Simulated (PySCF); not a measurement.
# OsSe2⁺ (quartet): changing the method, part 3 of 3

PySCF 2.14.0; each run moves one setting of the base script, with the edits that it forces. Earlier steps stand in the parts before.

### Step 4. Population analysis

Run 2 changes step after the SCF: mp2 → analyze.

Contents of input.py:

```python
from pyscf import gto, scf

mol = gto.M(
    atom='Os 0 0 -0.5316; Se 1.8901 0 0.6379; Se -1.8901 0 0.6379',
    basis='def2-svp',
    ecp={'Os': 'def2-svp'},
    charge=1,
    spin=3,
    verbose=4,
)
mf = scf.UHF(mol)
mf.level_shift = 0.3
mf = mf.newton()
mf.kernel()
mf.mulliken_pop()
mf.dip_moment()
print('orbital energies (hartree):', [e[max(0, n-3):n+3].round(4) for e, n in zip(mf.mo_energy, mol.nelec)])
```

Run with:

```
> python input.py
```

What it wrote:

```text
PySCF version 2.14.0

[INPUT] verbose = 4
[INPUT] num. atoms = 3
[INPUT] num. electrons = 83
[INPUT] charge = 1
[INPUT] spin (= nelec alpha-beta = 2S) = 3
[INPUT] symmetry False subgroup None
[INPUT] Mole.unit = angstrom
[INPUT] Symbol           X                Y                Z      unit          X                Y                Z       unit  Magmom
[INPUT]  1 Os     0.000000000000   0.000000000000  -0.531600000000 AA    0.000000000000   0.000000000000  -1.004578407819 Bohr   0.0
[INPUT]  2 Se     1.890100000000   0.000000000000   0.637900000000 AA    3.571771348040   0.000000000000   1.205456294860 Bohr   0.0
[INPUT]  3 Se    -1.890100000000   0.000000000000   0.637900000000 AA   -3.571771348040   0.000000000000   1.205456294860 Bohr   0.0

nuclear repulsion = 420.85884284681
number of shells = 36
number of NR pGTOs = 205
number of NR cGTOs = 96
basis = def2-svp
ecp = {'Os': 'def2-svp'}

******** <class 'pyscf.soscf.newton_ah.SecondOrderUHF'> ********
method = SecondOrderUHF
initial guess = minao
damping factor = 0
level_shift factor = 0.3
DIIS = <class 'pyscf.scf.diis.CDIIS'>
diis_start_cycle = 1
diis_space = 8
diis_damp = 0
SCF conv_tol = 1e-09
SCF conv_tol_grad = None
SCF max_cycles = 50
direct_scf = True
direct_scf_tol = 1e-13
number electrons alpha = 43  beta = 40
******** <class 'pyscf.scf.uhf.UHF'> Newton solver flags ********
SCF tol = 1e-09
conv_tol_grad = None
max. SCF cycles = 50
direct_scf = True
direct_scf_tol = 1e-13
max_cycle_inner = 12
max_stepsize = 0.05
ah_start_tol = 1e+09
ah_level_shift = 0
ah_conv_tol = 1e-12
ah_lindep = 1e-14
ah_start_cycle = 1
ah_max_cycle = 40
ah_grad_trust_region = 2.5
kf_interval = 4
kf_trust_region = 5
canonicalization = True
Set conv_tol_grad to 3.16228e-05
[... the frontier-level lines of each cycle are left out ...]

Initial guess E= -4887.97420346419  |g|= 1.01726
macro= 0  E= -4888.5344858847  delta_E= -0.560282  |g|= 1.46149  3 KF 15 JK
macro= 1  E= -4888.63178997535  delta_E= -0.0973041  |g|= 0.148137  3 KF 11 JK
macro= 2  E= -4888.63290436835  delta_E= -0.00111439  |g|= 5.99818e-05  5 KF 24 JK
macro= 3  E= -4888.63290437595  delta_E= -7.59155e-09  |g|= 2.37471e-05  1 KF 7 JK
macro= 4  E= -4888.63290437594  delta_E= 4.54747e-12  |g|= 1.14588e-05  1 KF 2 JK
Canonicalize SCF orbitals
macro X = 5  E=-4888.63290437594  |g|= 1.14588e-05  total 14 KF 65 JK
converged SCF energy = -4888.63290437594  <S^2> = 4.107595  2S+1 = 4.1749706
 ** Mulliken pop       alpha | beta **
pop of  0 Os 5s        0.02618 | 0.02602
pop of  0 Os 6s       -0.19760 | -0.19643
pop of  0 Os 7s        0.90880 | 0.91043
pop of  0 Os 8s        0.26685 | 0.26504
pop of  0 Os 9s        0.30633 | 0.23350
pop of  0 Os 10s        0.04488 | 0.02514
pop of  0 Os 5px       0.91674 | 0.90581
pop of  0 Os 5py       0.90601 | 0.90855
pop of  0 Os 5pz       0.90296 | 0.91549
pop of  0 Os 6px       0.09669 | 0.11032
pop of  0 Os 6py       0.10183 | 0.10526
pop of  0 Os 6pz       0.10716 | 0.09602
pop of  0 Os 7px      -0.00614 | -0.00117
pop of  0 Os 7py       0.03807 | 0.07995
pop of  0 Os 7pz       0.01653 | 0.01556
pop of  0 Os 5dxy      0.09891 | 0.52098
pop of  0 Os 5dyz      0.85330 | 0.10364
pop of  0 Os 5dz^2     0.83332 | 0.68526
pop of  0 Os 5dxz      0.34542 | 0.34050
pop of  0 Os 5dx2-y2    0.77976 | 0.74630
pop of  0 Os 6dxy      0.06938 | 0.17448
pop of  0 Os 6dyz      0.13500 | 0.06667
pop of  0 Os 6dz^2     0.14115 | 0.17931
pop of  0 Os 6dxz      0.07238 | 0.06192
pop of  0 Os 6dx2-y2    0.13196 | 0.15637
pop of  0 Os 5f-3      0.00242 | 0.00345
pop of  0 Os 5f-2      0.00199 | 0.00182
pop of  0 Os 5f-1      0.00021 | 0.00023
pop of  0 Os 5f+0      0.00151 | 0.00128
pop of  0 Os 5f+1      0.00343 | 0.00074
pop of  0 Os 5f+2      0.00372 | 0.00317
pop of  0 Os 5f+3      0.00233 | 0.00094
pop of  1 Se 1s        0.99997 | 0.99997
pop of  1 Se 2s        0.99991 | 0.99991
pop of  1 Se 3s        0.99829 | 0.99817
pop of  1 Se 4s        0.71426 | 0.69890
pop of  1 Se 5s        0.27873 | 0.28101
pop of  1 Se 2px       0.99952 | 0.99949
pop of  1 Se 2py       0.99959 | 0.99946
pop of  1 Se 2pz       0.99959 | 0.99936
pop of  1 Se 3px       0.99735 | 0.99714
pop of  1 Se 3py       0.99778 | 0.99652
pop of  1 Se 3pz       0.99783 | 0.99514
pop of  1 Se 4px       0.35971 | 0.30442
pop of  1 Se 4py       0.41618 | 0.21649
pop of  1 Se 4pz       0.44057 | 0.07753
pop of  1 Se 5px       0.35448 | 0.32977
pop of  1 Se 5py       0.47583 | 0.28732
pop of  1 Se 5pz       0.48518 | 0.05457
pop of  1 Se 3dxy      0.81996 | 0.82192
pop of  1 Se 3dyz      0.81884 | 0.82218
pop of  1 Se 3dz^2     0.81874 | 0.82198
pop of  1 Se 3dxz      0.81920 | 0.82182
pop of  1 Se 3dx2-y2    0.82004 | 0.82173
pop of  1 Se 4dxy      0.17534 | 0.17414
pop of  1 Se 4dyz      0.17603 | 0.17414
pop of  1 Se 4dz^2     0.17633 | 0.17447
pop of  1 Se 4dxz      0.17641 | 0.17496
pop of  1 Se 4dx2-y2    0.17556 | 0.17446
pop of  1 Se 5dxy      0.00953 | 0.01645
pop of  1 Se 5dyz      0.00736 | 0.00885
pop of  1 Se 5dz^2     0.01077 | 0.01030
pop of  1 Se 5dxz      0.01400 | 0.01318
pop of  1 Se 5dx2-y2    0.01137 | 0.01095
pop of  2 Se 1s        0.99997 | 0.99997
pop of  2 Se 2s        0.99991 | 0.99991
pop of  2 Se 3s        0.99829 | 0.99817
pop of  2 Se 4s        0.71426 | 0.69890
pop of  2 Se 5s        0.27873 | 0.28101
pop of  2 Se 2px       0.99952 | 0.99949
pop of  2 Se 2py       0.99959 | 0.99946
pop of  2 Se 2pz       0.99959 | 0.99936
pop of  2 Se 3px       0.99735 | 0.99714
pop of  2 Se 3py       0.99778 | 0.99652
pop of  2 Se 3pz       0.99783 | 0.99514
pop of  2 Se 4px       0.35971 | 0.30442
pop of  2 Se 4py       0.41618 | 0.21649
pop of  2 Se 4pz       0.44058 | 0.07753
pop of  2 Se 5px       0.35448 | 0.32977
pop of  2 Se 5py       0.47583 | 0.28732
pop of  2 Se 5pz       0.48518 | 0.05457
pop of  2 Se 3dxy      0.81996 | 0.82192
pop of  2 Se 3dyz      0.81884 | 0.82218
pop of  2 Se 3dz^2     0.81874 | 0.82198
pop of  2 Se 3dxz      0.81920 | 0.82182
pop of  2 Se 3dx2-y2    0.82004 | 0.82173
pop of  2 Se 4dxy      0.17534 | 0.17414
pop of  2 Se 4dyz      0.17603 | 0.17414
pop of  2 Se 4dz^2     0.17633 | 0.17447
pop of  2 Se 4dxz      0.17641 | 0.17496
pop of  2 Se 4dx2-y2    0.17556 | 0.17446
pop of  2 Se 5dxy      0.00953 | 0.01645
pop of  2 Se 5dyz      0.00736 | 0.00885
pop of  2 Se 5dz^2     0.01077 | 0.01030
pop of  2 Se 5dxz      0.01400 | 0.01318
pop of  2 Se 5dx2-y2    0.01137 | 0.01095
In total            43.00000 | 40.00000
 ** Mulliken atomic charges   ( Nelec_alpha | Nelec_beta ) **
charge of  0Os =      0.64201  (     7.91145      7.44654 )
charge of  1Se =      0.17900  (    17.54427     16.27673 )
charge of  2Se =      0.17899  (    17.54427     16.27673 )

WARN: System has nonzero charge 1; the dipole moment is origin-dependent.
Location of origin: [0. 0. 0.]

Dipole moment(X, Y, Z, Debye):  0.00002,  0.00000, -1.17254
orbital energies (hartree): [array([-0.592 , -0.582 , -0.5787, -0.2053, -0.1857, -0.1499]), array([-0.633 , -0.5764, -0.5299, -0.2517, -0.2278, -0.2046])]
```

Wall time 10 s (1 thread, shared host).

Result: E(SCF) = -4888.632904 Eh (no change), 5 macro-iterations, ⟨S²⟩ = 4.108.

### Step 5. Comparison

What follows sums up all 3 parts.

| run | E(SCF) (hartree) | from base (eV) | cycles | gap, α spin (eV) | after the SCF |
| --- | --- | --- | --- | --- | --- |
| base | -4888.632904 | 0 | 5 macro | 10.16 | MP2 correlation -21.707 eV, core frozen |
| CASSCF (ROHF) | -4888.617786 | +0.4114 | 5 macro | n/a | CASSCF correlation 0.000 eV (this space leaves nothing to correlate) |
| population analysis | -4888.632904 | 0.0000 | 5 macro | 10.16 | n/a |

Wall time on 1 thread, shared host, start-up included: base 13 s; CASSCF (ROHF) 14 s; population analysis 10 s.

In words: Total energies from different bases, Hamiltonians or methods carry different errors, so properties are taken as differences within one set-up.
